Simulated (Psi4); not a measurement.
# KOH (SMILES [OH][K]) at SVWN5/def2-TZVPPD

Aim: the energy change on altering one bond length of KOH at SVWN5/def2-TZVPPD, from 2 runs. 

The calculation is run with Psi4 1.11.

13 further runs of the same task are left out: 11 that didn't finish, 2 set aside as unsound or not needed.

### Step 1. Starting point

KOH: 3 atoms, total charge 0, spin state singlet. SMILES: `[OH][K]`. The shape is that of a PBE0-D4/def2-TZVP optimisation.

Bond lengths: O1–K2 2.210 Å, O1–H3 0.955 Å. Angles: K2–O1–H3 180.0°.

### Step 2. Energy and forces at SVWN5/def2-TZVPPD

Input file hko.dat:

```
memory 1600 mb

molecule geom {
  0 1
  O     -0.368800     0.046800    -0.196900
  K      1.559600    -0.315600     0.819400
  H     -1.201800     0.204000    -0.635700
  symmetry c1
  no_reorient
  no_com
}

set basis def2-TZVPPD
set puream true
set e_convergence 1e-09
set d_convergence 1e-08
set scf_type pk
set dft_radial_points 99
set dft_spherical_points 590

result, w = gradient('scf', dft_functional={"name": "SVWN5", "x_functionals": {"LDA_X": {}}, "c_functionals": {"LDA_C_VWN": {}}}, return_wfn=True)
```

Command:

```bash
$ psi4 hko.dat hko.out -n 1
```

hko.out:

```text
[...]
  Running in c1 symmetry.
[...]
  Nuclear repulsion =   44.012772891835013
[...]
  Multiplicity = 1
[...]
  Nalpha       = 14
  Nbeta        = 14
[...]
    Number of basis functions: 93
[...]
   @RKS iter   1:  -673.10227916476799   -6.62854e-02   1.13958e-02 ADIIS/DIIS
[...]
   @RKS iter  12:  -673.53404175981871   -9.09495e-13   4.35361e-09 DIIS
[...]
    Orbital Energies [Eh]
    ---------------------
    Doubly Occupied:
       1A   -128.376795     2A    -18.457400     3A    -12.807891
       4A    -10.254894     5A    -10.254894     6A    -10.253841
       7A     -1.248644     8A     -0.733248     9A     -0.662961
      10A     -0.662961    11A     -0.648384    12A     -0.270968
      13A     -0.137213    14A     -0.137213
[...]
  @RKS Final Energy:  -673.53404175981871
   => Energetics <=
    Nuclear Repulsion Energy =             44.0127728918350130
    One-Electron Energy =               -1018.0137625188211814
    Two-Electron Energy =                 340.6467967912118411
    DFT Exchange-Correlation Energy =     -40.1798489240443288
    Empirical Dispersion Energy =           0.0000000000000000
    VV10 Nonlocal Energy =                  0.0000000000000000
    Total Energy =                       -673.5340417598187059
[...]
 Multipole Moments:
 ------------------------------------------------------------------------------------
     Multipole            Electronic (a.u.)      Nuclear  (a.u.)        Total (a.u.)
 ------------------------------------------------------------------------------------
 L = 1.  Multiply by 2.5417464519 to convert [e a0] to [Debye]
 Dipole X            :        -45.6938146           48.1505996            2.4567851
 Dipole Y            :          9.7771137          -10.2385361           -0.4614225
 Dipole Z            :        -23.9475402           25.2423947            1.2948544
 Magnitude           :                                                    2.8152001
[...]
  -Total Gradient:
     Atom            X                  Y                   Z
    ------   -----------------  -----------------  -----------------
       1       -0.013657956181     0.002567681652    -0.007197673880
       2        0.003808000621    -0.000713579705     0.002007524575
       3        0.009852756600    -0.001854624423     0.005191626745
[...]
```

It took 11 s on 1 thread of Intel Xeon Platinum 8259CL at 2.50GHz (Skylake/Cascade Lake), shared host; peak memory 0.48 GiB.

### Step 3. The distorted shape: a single-point energy at SVWN5/def2-TZVPPD

Input file job.dat:

```
memory 1600 MB

molecule {
  0 1
  O     -1.332999     0.228000    -0.705049
  K      1.559600    -0.315600     0.819400
  H     -2.165999     0.385200    -1.143849
  symmetry c1
}

set basis def2-TZVPPD
set reference rks
set puream true
set e_convergence 1e-09
set d_convergence 1e-08
set scf_type pk
set dft_radial_points 99
set dft_spherical_points 590

e_tot, wfn = energy("scf", dft_functional={"name": "SVWN5", "x_functionals": {"LDA_X": {}}, "c_functionals": {"LDA_C_VWN": {}}}, return_wfn=True)
oeprop(wfn, "MAYER_INDICES", "QUADRUPOLE", "DIPOLE")
```

Command:

```bash
$ psi4 job.dat job.out -n 1
```

job.out:

```text
[...]
  Running in c1 symmetry.
[...]
  Nuclear repulsion =   31.057021131946595
[...]
  Multiplicity = 1
[...]
  Nalpha       = 14
  Nbeta        = 14
[...]
    Number of basis functions: 93
[...]
   @RKS iter   1:  -673.04946848820282   -7.51319e-02   1.10713e-02 DIIS/ADIIS
[...]
   @RKS iter  16:  -673.47258410322706   -2.38742e-12   5.17267e-09 DIIS
[...]
    Orbital Energies [Eh]
    ---------------------
    Doubly Occupied:
       1A   -128.460220     2A    -18.419612     3A    -12.894254
       4A    -10.340840     5A    -10.340840     6A    -10.340432
       7A     -1.333381     8A     -0.744945     9A     -0.744945
      10A     -0.739690    11A     -0.675936    12A     -0.223909
      13A     -0.086054    14A     -0.086049
[...]
  @RKS Final Energy:  -673.47258410322706
   => Energetics <=
    Nuclear Repulsion Energy =             31.0570211319465947
    One-Electron Energy =                -990.9846204665331015
    Two-Electron Energy =                 326.5579883917745860
    DFT Exchange-Correlation Energy =     -40.1029731604150896
    Empirical Dispersion Energy =           0.0000000000000000
    VV10 Nonlocal Energy =                  0.0000000000000000
    Total Energy =                       -673.4725841032270637
[...]
 Multipole Moments:
 ------------------------------------------------------------------------------------
     Multipole            Electronic (a.u.)      Nuclear  (a.u.)        Total (a.u.)
 ------------------------------------------------------------------------------------
 L = 1.  Multiply by 2.5417464519 to convert [e a0] to [Debye]
 Dipole X            :          8.9578498           -3.9276104            5.0302394
 Dipole Y            :         -1.5541277            0.6776731           -0.8764546
 Dipole Z            :         -0.0000000           -0.0000000           -0.0000000
 Magnitude           :                                                    5.1060240
 L = 2.  Multiply by 1.3450342976 to convert [e a0^2] to [Debye ang]
 Quadrupole XX       :       -271.4280787          251.1789012          -20.2491776
 Quadrupole XY       :         44.2012708          -43.3046959            0.8965749
[...]
```

Wall time 7.8 s (1 thread of Intel Xeon Platinum 8259CL at 2.50GHz (Skylake/Cascade Lake), shared host); peak memory 0.47 GiB.

### Step 4. Results

At SVWN5/def2-TZVPPD:

| quantity | value |
| --- | --- |
| first shape: total energy | -673.53404 Eh |
| first shape: dipole moment | 7.16 D |
| first shape: HOMO energy | -3.73 eV |
| first shape: LUMO energy | -1.28 eV |
| first shape: HOMO–LUMO gap | 2.46 eV |
| first shape: largest force on an atom | 0.805 eV/Å |
| distorted shape: total energy | -673.47258 Eh |
| distorted shape: dipole moment | 12.98 D |
| distorted shape: HOMO energy | -2.34 eV |
| distorted shape: LUMO energy | -2.28 eV |
| distorted shape: HOMO–LUMO gap | 0.06 eV |
| energy change with the O1–K2 bond stretched from 2.210 to 3.315 Å | 1.672 eV |

With the O1–K2 bond stretched from 2.210 to 3.315 Å the energy rises by 1.67 eV (39 kcal/mol). The first shape isn't relaxed at this level, so the change isn't measured from a minimum. The largest force (first shape) is 0.80 eV/Å: the shape isn't a stationary point for this species at this level.
